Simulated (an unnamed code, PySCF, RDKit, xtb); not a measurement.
# Solving C4H9BeCl, step by step, part 2 of 2

Only the formula C4H9BeCl is given. Aim: find the structure of lowest free energy at 400 K, then its properties.

xtb, the unnamed code and PySCF; isolated molecules. Earlier steps stand in the parts before.

## Step 11: c716a at CCSD(T)/def2-SVP

The input, input.yaml:

```yaml
crystal:
  periodic: [false, false, false]
  atoms:
    - {symbol: C, position_ang: [-1.357000, 1.844174, -2.370689]}
    - {symbol: C, position_ang: [-1.742128, 1.879920, -0.873128]}
    - {symbol: C, position_ang: [-0.682148, 2.614767, -0.044974]}
    - {symbol: C, position_ang: [-1.985337, 0.471367, -0.321267]}
    - {symbol: Be, position_ang: [-1.080786, 3.321121, -3.102827]}
    - {symbol: Cl, position_ang: [-0.796684, 4.924922, -3.912699]}
    - {symbol: H, position_ang: [-0.444315, 1.222486, -2.487089]}
    - {symbol: H, position_ang: [-2.137522, 1.301920, -2.940547]}
    - {symbol: H, position_ang: [-2.689709, 2.443230, -0.777333]}
    - {symbol: H, position_ang: [-0.952267, 2.651703, 1.022676]}
    - {symbol: H, position_ang: [-0.546134, 3.655646, -0.387199]}
    - {symbol: H, position_ang: [0.295608, 2.108857, -0.124195]}
    - {symbol: H, position_ang: [-2.296043, 0.496246, 0.736475]}
    - {symbol: H, position_ang: [-1.065022, -0.134427, -0.386893]}
    - {symbol: H, position_ang: [-2.768836, -0.052065, -0.892204]}
basis:
  gaussian:
    orbitals: def2-SVP
correlation:
  method: ccsd_t
  frozen_orbitals: {C: 1, H: 0, Cl: 5, Be: 0}
```

On the command line:

```console
$ dft run input.yaml --threads 2 --pin off --max-ram 4350MiB --events-out events.jsonl --progress --plain --runs-dir runs
```

Output, shortened:

```text
Warning: RAYON_NUM_THREADS=2 ignored (pool sized by the plan → 2); use --threads N
Functional definition: HF
  name "HF"
[...]
1343 factors; integrals over basis functions are off by at most 1.5e-3 eV
[...]
mean field -17161.10930386 eV, -630.6591346992 hartree, gradient 2.4e-6 eV, S^2 0.000000; 0 other end points of the search recorded, 0 dependent functions left out
9 core orbitals not correlated: weight in the atoms' cores, before any rotation towards them, 1.000 or more for the frozen orbitals, at most 0.000 for the correlated occupied ones
reference -17161.10930386 eV, -630.6591346992 hartree; 18, 18 occupied and 101, 101 virtual orbitals, 1343 factors
second order -20.15762076 eV of doubles, -0.00000000 eV of singles
cycle   1  -21.46166526 eV  change    -1.3e0 eV  update   8.7e-2
[...]
cycle   8  -22.05345729 eV  change   -9.3e-6 eV  update   2.5e-5
perturbative correction -0.61685363 eV, -0.0226689529 hartree
Total energy: -17183.77961479 eV, -631.4922532593 hartree
```

It took 29 s on 2 threads of Arm Neoverse V1, shared host; peak memory 0.88 GiB.

## Step 12: Putting it together

Energies in kcal/mol from c716a; G adds the thermal terms to the CCSD(T)/def2-SVP + MP2/def2-TZVPP - MP2/def2-SVP energy. The columns left of the relaxed level are at the tight-binding geometries.

| label | SMILES | spin | GFN2-xTB | HF/STO-3G | r2SCAN-D4/def2-SVP | B3LYP-D3(BJ)/def2-SVP | HF/def2-SVP | MP2/def2-SVP | CCSD(T)/def2-SVP + MP2/def2-TZVPP - MP2/def2-SVP | G | share at equilibrium | T1 |
| --- | --- | --- | --- | --- | --- | --- | --- | --- | --- | --- | --- | --- |
| c716a | CC(C)[CH2][Be][Cl] | singlet | 0.0 | 0.0 | 0.0 | 0.0 | 0.0 | 0.0 | 0.0 | 0.0 | 51.1 % | 0.008 |
| c716b | CC(C)[CH2][Be][Cl] | singlet | -0.9 | 0.4 | -0.4 | -0.6 | -0.2 | -0.4 | -0.4 | 0.2 | 40.2 % | 0.008 |
| c019a | CCC[CH2][Be][Cl] | singlet | 1.8 | 0.1 | 1.5 | 1.2 | 0.4 | 2.1 | 1.8 | 1.7 | 6.1 % | 0.008 |
| c019c | CCC[CH2][Be][Cl] | singlet | 1.5 | 2.2 | 1.7 | 1.1 | 2.0 | 2.6 | 2.2 | 2.4 | 2.6 % | 0.008 |

Lowest found: c716a, `CC(C)[CH2][Be][Cl]`, a singlet of point group C1. Bond lengths: C1–C2 1.547 Å, C2–C3 1.533 Å, C2–C4 1.532 Å, C1–Be5 1.671 Å, Be5–Cl6 1.819 Å, C1–H7 1.110 Å, C1–H8 1.108 Å, C2–H9 1.107 Å, C3–H10 1.102 Å, C3–H11 1.104 Å, C3–H12 1.104 Å, C4–H13 1.103 Å, C4–H14 1.104 Å, C4–H15 1.102 Å. Some angles: C1–C2–C3 111.2°, C1–C2–C4 111.5°, C3–C2–C4 110.8°, C2–C1–Be5 116.4°, C1–Be5–Cl6 179.3°, C1–C2–H9 108.0°, C3–C2–H9 107.5°, C4–C2–H9 107.5°, C2–C1–H7 108.6°, C2–C1–H8 109.5°.

```xyz
15

C    -1.3570    1.8442   -2.3707
C    -1.7421    1.8799   -0.8731
C    -0.6821    2.6148   -0.0450
C    -1.9853    0.4714   -0.3213
Be   -1.0808    3.3211   -3.1028
Cl   -0.7967    4.9249   -3.9127
H    -0.4443    1.2225   -2.4871
H    -2.1375    1.3019   -2.9405
H    -2.6897    2.4432   -0.7773
H    -0.9523    2.6517    1.0227
H    -0.5461    3.6556   -0.3872
H     0.2956    2.1089   -0.1242
H    -2.2960    0.4962    0.7365
H    -1.0650   -0.1344   -0.3869
H    -2.7688   -0.0521   -0.8922
```

## Step 13: Density, orbitals and dipole (PBE0/def2-SVPD)

The input, input.yaml:

```yaml
crystal:
  periodic: [false, false, false]
  atoms:
    - symbol: C
      position_ang: [-1.357000, 1.844174, -2.370689]
    - symbol: C
      position_ang: [-1.742128, 1.879920, -0.873128]
    - symbol: C
      position_ang: [-0.682148, 2.614767, -0.044974]
    - symbol: C
      position_ang: [-1.985337, 0.471367, -0.321267]
    - symbol: Be
      position_ang: [-1.080786, 3.321121, -3.102827]
    - symbol: Cl
      position_ang: [-0.796684, 4.924922, -3.912699]
    - symbol: H
      position_ang: [-0.444315, 1.222486, -2.487089]
    - symbol: H
      position_ang: [-2.137522, 1.301920, -2.940547]
    - symbol: H
      position_ang: [-2.689709, 2.443230, -0.777333]
    - symbol: H
      position_ang: [-0.952267, 2.651703, 1.022676]
    - symbol: H
      position_ang: [-0.546134, 3.655646, -0.387199]
    - symbol: H
      position_ang: [0.295608, 2.108857, -0.124195]
    - symbol: H
      position_ang: [-2.296043, 0.496246, 0.736475]
    - symbol: H
      position_ang: [-1.065022, -0.134427, -0.386893]
    - symbol: H
      position_ang: [-2.768836, -0.052065, -0.892204]
basis:
  gaussian: {orbitals: def2-SVPD}
output: {forces: true, orbitals: {seedname: orbitals}}
hamiltonian: {xc: pbe0}
```

On the command line:

```console
$ dft run input.yaml --threads 2 --pin off --max-ram 4350MiB --events-out events.jsonl --progress --plain --runs-dir runs
```

Output, shortened:

```text
Warning: RAYON_NUM_THREADS=2 ignored (pool sized by the plan → 2); use --threads N
Functional definition: PBE0
  name "PBE0"
[...]
1690 factors; their error is unknown
[...]
mean field -17204.08883546 eV, -632.2386033530 hartree, gradient 5.6e-5 eV, S^2 0.000000; 0 other end points of the search recorded, 0 dependent functions left out
[...]
reference -17204.08888213 eV, -632.2386050682 hartree; 27, 27 occupied and 164, 164 virtual orbitals, 1690 factors
[...]
Atom 10 at    -0.546134     3.655646    -0.387199 Å, force    -0.008586    -0.071718     0.025024 eV/Å
Atom 11 at     0.295608     2.108857    -0.124195 Å, force    -0.071263     0.027059    -0.003238 eV/Å
Atom 12 at    -2.296043     0.496246     0.736475 Å, force     0.021482     0.009499    -0.075003 eV/Å
Atom 13 at    -1.065022    -0.134427    -0.386893 Å, force    -0.060292     0.048290     0.002388 eV/Å
Atom 14 at    -2.768836    -0.052065    -0.892204 Å, force     0.056412     0.047388     0.037119 eV/Å
Dipole moment:    -0.059616    -0.249906     0.141800 e Å
```

It took 8.7 s on 2 threads of Arm Neoverse V1, shared host; peak memory 0.56 GiB.

## Step 14: Frequencies after a tight-binding relaxation (GFN2-xTB)

The input, start.xyz:

```xyz
15
c716a
C     -1.357000     1.844174    -2.370689
C     -1.742128     1.879920    -0.873128
C     -0.682148     2.614767    -0.044974
C     -1.985337     0.471367    -0.321267
Be    -1.080786     3.321121    -3.102827
Cl    -0.796684     4.924922    -3.912699
H     -0.444315     1.222486    -2.487089
H     -2.137522     1.301920    -2.940547
H     -2.689709     2.443230    -0.777333
H     -0.952267     2.651703     1.022676
H     -0.546134     3.655646    -0.387199
H      0.295608     2.108857    -0.124195
H     -2.296043     0.496246     0.736475
H     -1.065022    -0.134427    -0.386893
H     -2.768836    -0.052065    -0.892204
```

On the command line:

```console
$ xtb start.xyz --gfn 2 --ohess tight
```

Output, shortened:

```text
[...]
         ::                     SUMMARY                     ::
         :::::::::::::::::::::::::::::::::::::::::::::::::::::
         :: total energy             -18.415489373345 Eh    ::
         :: gradient norm              0.000053837302 Eh/a0 ::
         :: HOMO-LUMO gap              5.399000768763 eV    ::
         ::.................................................::
         :: SCC energy               -18.629180512894 Eh    ::
         :: -> isotropic ES           -0.024653378157 Eh    ::
         :: -> anisotropic ES          0.003095629600 Eh    ::
         :: -> anisotropic XC          0.005330884851 Eh    ::
         :: -> dispersion             -0.008253662740 Eh    ::
         :: repulsion energy           0.213691139549 Eh    ::
         :: add. restraining           0.000000000000 Eh    ::
         :: total charge               0.000000000000 e     ::
         :::::::::::::::::::::::::::::::::::::::::::::::::::::
[...]
          | TOTAL ENERGY              -18.415489373456 Eh   |
          | TOTAL ENTHALPY            -18.283772336676 Eh   |
          | TOTAL FREE ENERGY         -18.326364838202 Eh   |
          | GRADIENT NORM               0.000053968973 Eh/α |
[...]
```

## Step 15: Electronic excitations (TD-B3LYP/def2-SVPD)

An in-house driver calls PySCF's response routines at TD-B3LYP/def2-SVPD; it has no typed input.

Output:

```text
coarse grid: 12616 points
cycle   1  E = -632.4937157593  dE =  2.238e-01  |g| = 5.064e-01  |ddm| = 6.107e+00
cycle   2  E = -632.4511748913  dE =  4.254e-02  |g| = 6.420e-01  |ddm| = 1.709e+00
cycle   3  E = -632.5662506253  dE = -1.151e-01  |g| = 5.647e-02  |ddm| = 9.125e-01
cycle   4  E = -632.5669524522  dE = -7.018e-04  |g| = 2.382e-02  |ddm| = 1.372e-01
cycle   5  E = -632.5670890553  dE = -1.366e-04  |g| = 4.432e-03  |ddm| = 3.730e-02
cycle   6  E = -632.5670941622  dE = -5.107e-06  |g| = 8.031e-04  |ddm| = 1.438e-02
final grid: 115960 points
cycle   7  E = -632.6402286874  dE = -5.016e-05  |g| = 5.850e-03  |ddm| = 1.243e-01
cycle   8  E = -632.6402223615  dE =  6.326e-06  |g| = 7.539e-03  |ddm| = 2.120e-02
cycle   9  E = -632.6402379437  dE = -1.558e-05  |g| = 5.096e-04  |ddm| = 1.099e-02
cycle  10  E = -632.6402380044  dE = -6.071e-08  |g| = 1.835e-04  |ddm| = 1.279e-03
cycle  11  E = -632.6402380123  dE = -7.876e-09  |g| = 3.857e-05  |ddm| = 3.129e-04
cycle  12  E = -632.6402380126  dE = -3.608e-10  |g| = 7.384e-06  |ddm| = 1.045e-04
converged SCF energy = -632.6402380126

Static polarisability (au): isotropic 79.183, principal 67.604 74.862 95.082

Singlet excitations
state   eV       nm        f      main configurations
  1   6.6131    187.5   0.01891   H->L 0.96
  2   6.8000    182.3   0.02743   H->L+1 0.50, H->L+2 0.47
  3   6.9561    178.2   0.08897   H->L+2 0.49, H->L+1 0.45
  4   7.5799    163.6   0.00238   H-1->L 0.47, H-2->L 0.25, H-3->L 0.16
  5   7.6176    162.8   0.01125   H-1->L 0.41, H-2->L 0.34, H-4->L 0.08
  6   7.7285    160.4   0.00133   H-3->L 0.42, H-3->L+1 0.11, H-2->L 0.09
  7   7.7432    160.1   0.00206   H-1->L+2 0.30, H-3->L+2 0.17, H-1->L+1 0.12
  8   7.7836    159.3   0.00232   H->L+3 0.90

Triplet excitations (Tamm-Dancoff, eV): 6.0557 6.2253 6.5951
```

The roots found:

| excited state | energy (eV) | strength |
| --- | --- | --- |
| 1 | 6.613 | 0.0189 |
| 2 | 6.800 | 0.0274 |
| 3 | 6.956 | 0.0890 |
| 4 | 7.580 | 0.0024 |
| 5 | 7.618 | 0.0112 |
| 6 | 7.729 | 0.0013 |
| 7 | 7.743 | 0.0021 |
| 8 | 7.784 | 0.0023 |

## Step 16: NMR shieldings (GIAO PBE0/pcSseg-1)

An in-house driver calls PySCF's response routines at GIAO PBE0/pcSseg-1; it has no typed input.

Output:

```text
coarse grid: 12616 points
cycle   1  E = -632.3600001046  dE =  2.965e-01  |g| = 4.577e-01  |ddm| = 3.187e+00
cycle   2  E = -632.3452825978  dE =  1.472e-02  |g| = 5.264e-01  |ddm| = 8.823e-01
cycle   3  E = -632.4188241575  dE = -7.354e-02  |g| = 4.208e-02  |ddm| = 4.856e-01
cycle   4  E = -632.4191588685  dE = -3.347e-04  |g| = 2.232e-02  |ddm| = 5.828e-02
cycle   5  E = -632.4192717487  dE = -1.129e-04  |g| = 3.035e-03  |ddm| = 1.924e-02
cycle   6  E = -632.4192738688  dE = -2.120e-06  |g| = 9.944e-04  |ddm| = 3.993e-03
final grid: 115960 points
cycle   7  E = -632.4451296617  dE = -4.083e-05  |g| = 8.384e-03  |ddm| = 2.617e-02
cycle   8  E = -632.4451213998  dE =  8.262e-06  |g| = 1.002e-02  |ddm| = 1.540e-02
cycle   9  E = -632.4451476736  dE = -2.627e-05  |g| = 6.427e-04  |ddm| = 8.667e-03
cycle  10  E = -632.4451477513  dE = -7.771e-08  |g| = 2.099e-04  |ddm| = 7.084e-04
cycle  11  E = -632.4451477617  dE = -1.042e-08  |g| = 3.207e-05  |ddm| = 1.724e-04
cycle  12  E = -632.4451477619  dE = -2.290e-10  |g| = 8.170e-06  |ddm| = 3.949e-05
converged SCF energy = -632.4451477619

GIAO shielding tensors (ppm)
atom      isotropic    diamagn.    paramagn.     s11        s22        s33       span
  0 C      165.885     248.139     -82.254    145.981    157.425    194.250     48.269
  1 C      155.953     244.839     -88.886    151.350    156.999    159.511      8.161
  2 C      154.895     249.097     -94.203    133.588    147.476    183.620     50.032
  3 C      154.172     249.110     -94.938    135.422    142.954    184.141     48.719
  4 Be      89.452     143.872     -54.420     51.821     53.816    162.719    110.898
  5 Cl     910.836    1148.329    -237.493    790.846    802.507   1139.155    348.309
  6 H       31.339      29.873       1.466     28.101     30.368     35.549      7.448
  7 H       30.966      27.945       3.020     26.407     29.597     36.893     10.486
  8 H       29.639      29.923      -0.284     26.317     28.079     34.520      8.202
  9 H       30.075      30.549      -0.473     25.832     27.612     36.783     10.951
 10 H       30.299      29.874       0.425     25.862     29.172     35.864     10.002
 11 H       30.492      31.580      -1.088     28.157     28.391     34.927      6.770
 12 H       30.145      31.392      -1.247     25.839     27.545     37.051     11.212
 13 H       30.614      32.165      -1.551     27.790     28.713     35.339      7.549
 14 H       30.176      30.814      -0.638     26.070     28.029     36.430     10.360
```

Isotropic shieldings, averaged over atoms that the bond graph makes equivalent (absolute, not shifts):

| atoms | shielding (ppm) |
| --- | --- |
| C1 | 165.9 |
| C2 | 156.0 |
| C3, C4 | 154.5 |
| Be5 | 89.5 |
| Cl6 | 910.8 |
| H7, H8 | 31.15 |
| H9 | 29.64 |
| H10, H11, H12, H13, H14, H15 | 30.30 |

## Step 17: The cation at the same geometry (PBE0/def2-SVPD)

The input, input.yaml:

```yaml
crystal:
  periodic: [false, false, false]
  atoms:
    - {symbol: C, position_ang: [-1.357000, 1.844174, -2.370689]}
    - {symbol: C, position_ang: [-1.742128, 1.879920, -0.873128]}
    - {symbol: C, position_ang: [-0.682148, 2.614767, -0.044974]}
    - {symbol: C, position_ang: [-1.985337, 0.471367, -0.321267]}
    - {symbol: Be, position_ang: [-1.080786, 3.321121, -3.102827]}
    - {symbol: Cl, position_ang: [-0.796684, 4.924922, -3.912699]}
    - {symbol: H, position_ang: [-0.444315, 1.222486, -2.487089]}
    - {symbol: H, position_ang: [-2.137522, 1.301920, -2.940547]}
    - {symbol: H, position_ang: [-2.689709, 2.443230, -0.777333]}
    - {symbol: H, position_ang: [-0.952267, 2.651703, 1.022676]}
    - {symbol: H, position_ang: [-0.546134, 3.655646, -0.387199]}
    - {symbol: H, position_ang: [0.295608, 2.108857, -0.124195]}
    - {symbol: H, position_ang: [-2.296043, 0.496246, 0.736475]}
    - {symbol: H, position_ang: [-1.065022, -0.134427, -0.386893]}
    - {symbol: H, position_ang: [-2.768836, -0.052065, -0.892204]}
basis:
  gaussian: {orbitals: def2-SVPD}
total_charge: 1
magnetization: {spin_polarized: true, initial_magnetization: 1}
hamiltonian: {xc: {name: PBE0}}
```

On the command line:

```console
$ dft run input.yaml --threads 2 --pin off --max-ram 4350MiB --events-out events.jsonl --progress --plain --runs-dir runs
```

Output, shortened:

```text
Warning: RAYON_NUM_THREADS=2 ignored (pool sized by the plan → 2); use --threads N
[... 2 set-up lines as earlier in the session ...]
[...]
1690 factors; their error is unknown
[...]
mean field -17193.84005691 eV, -631.8619676882 hartree, gradient 2.4e-5 eV, S^2 0.753406; 8 other end points of the search recorded, 0 dependent functions left out
reference -17193.84010166 eV, -631.8619693326 hartree; 27, 26 occupied and 164, 165 virtual orbitals, 1690 factors
Total energy: -17193.84010166 eV, -631.8619693326 hartree
```

Wall time 27 s (2 threads of Arm Neoverse V1, shared host); peak memory 0.76 GiB.

Difference from the parent: 10.25 eV.

## Step 18: The anion at the same geometry (PBE0/def2-SVPD)

input.yaml: that of step 17 with these lines changed.

```diff
@@ -19,5 +19,11 @@
 basis:
-  gaussian: {orbitals: def2-SVPD}
-total_charge: 1
-magnetization: {spin_polarized: true, initial_magnetization: 1}
-hamiltonian: {xc: {name: PBE0}}
+  gaussian:
+    orbitals: def2-SVPD
+total_charge: -1
+magnetization:
+  spin_polarized: true
+  initial_magnetization: 1
+hamiltonian:
+  xc: pbe0
+scf:
+  lower_state_search: off
```

On the command line:

```console
$ dft run input.yaml --threads 2 --pin off --max-ram 4350MiB --events-out events.jsonl --progress --plain --runs-dir runs
```

Output, shortened:

```text
Warning: RAYON_NUM_THREADS=2 ignored (pool sized by the plan → 2); use --threads N
[... 2 set-up lines as earlier in the session ...]
[...]
1690 factors; their error is unknown
[...]
mean field -17203.13653012 eV, -632.2036067773 hartree, gradient 5.0e-6 eV, S^2 0.750865; 0 other end points of the search recorded, 0 dependent functions left out
reference -17203.13657744 eV, -632.2036085161 hartree; 28, 27 occupied and 163, 164 virtual orbitals, 1690 factors
Total energy: -17203.13657744 eV, -632.2036085161 hartree
Checks for a lower state left out: stability, starts, cluster_reference, orbital_swaps, neighbouring_geometries, increment
```

Run time: 26 s. Hardware: 2 threads of Arm Neoverse V1, shared host; peak memory 0.67 GiB.

Parent less the species with the added electron: -0.95 eV. The extra electron isn't bound at this geometry, so the number measures the basis, not the molecule.

## Step 19: The triplet at the same geometry (PBE0/def2-SVPD)

input.yaml: that of step 18 with these lines changed.

```diff
@@ -21,9 +21,6 @@
     orbitals: def2-SVPD
-total_charge: -1
 magnetization:
   spin_polarized: true
-  initial_magnetization: 1
+  initial_magnetization: 2
 hamiltonian:
-  xc: pbe0
-scf:
-  lower_state_search: off
+  xc: {name: PBE0}
```

On the command line:

```console
$ dft run input.yaml --threads 2 --pin off --max-ram 4350MiB --events-out events.jsonl --progress --plain --runs-dir runs
```

Output, shortened:

```text
Warning: RAYON_NUM_THREADS=2 ignored (pool sized by the plan → 2); use --threads N
[... 2 set-up lines as earlier in the session ...]
[...]
1690 factors; their error is unknown
[...]
mean field -17197.86215595 eV, -632.0097771015 hartree, gradient 8.8e-6 eV, S^2 2.005009; 8 other end points of the search recorded, 0 dependent functions left out
reference -17197.86221074 eV, -632.0097791151 hartree; 28, 26 occupied and 163, 165 virtual orbitals, 1690 factors
Total energy: -17197.86221074 eV, -632.0097791151 hartree
```

It took 46 s on 2 threads of Arm Neoverse V1, shared host; peak memory 1 GiB.

It lies 6.23 eV above the singlet.

## Step 20: Results

What follows sums up all 2 parts.

| quantity | value |
| --- | --- |
| lowest structure found | CC(C)[CH2][Be][Cl], singlet, C1 |
| next finalist | CC(C)[CH2][Be][Cl], singlet, 0.2 kcal/mol higher in G |
| share at equilibrium, among the finalists | 51.1 % |
| funnel | 100 starts, 71 minima at GFN2-xTB, 19 screening runs, 6 relaxed, 4 ranked |
| harmonic wavenumbers, lowest and highest (B3LYP-D3(BJ)/def2-SVP) | 55 and 3105 cm⁻¹ |
| rotational constants, same geometry | 0.2448, 0.03289, 0.03011 cm⁻¹ |
| dipole moment (PBE0/def2-SVPD) | 1.41 D |
| HOMO energy (PBE0/def2-SVPD) | -8.22 eV |
| LUMO energy (PBE0/def2-SVPD) | -0.16 eV |
| HOMO–LUMO gap (PBE0/def2-SVPD) | 8.06 eV |
| lowest excitation (TD-B3LYP/def2-SVPD) | 6.61 eV (f = 0.019) |
| strongest of the states computed, same level | 6.96 eV (f = 0.089) |
| lowest triplet excitation, same level, Tamm-Dancoff | 6.06 eV |
| vertical ionisation energy | 10.25 eV |
| vertical electron affinity | -0.95 eV (unbound: the value depends on the basis) |
| vertical triplet less singlet | +6.23 eV |

In words: The search ends on `CC(C)[CH2][Be][Cl]`. The next finalist is drawn with the same bonds. At 0.2 kcal/mol the two aren't resolved. GFN2-xTB, HF/STO-3G, r2SCAN-D4/def2-SVP, B3LYP-D3(BJ)/def2-SVP, HF/def2-SVP and MP2/def2-SVP already put its bonding pattern lowest among the structures in one piece. 19 minima inside the window were never screened. Lowest found is not proven lowest: the search is finite, and each finalist counts with one conformer. Patterns outside the rules of the enumeration were met only by chance.
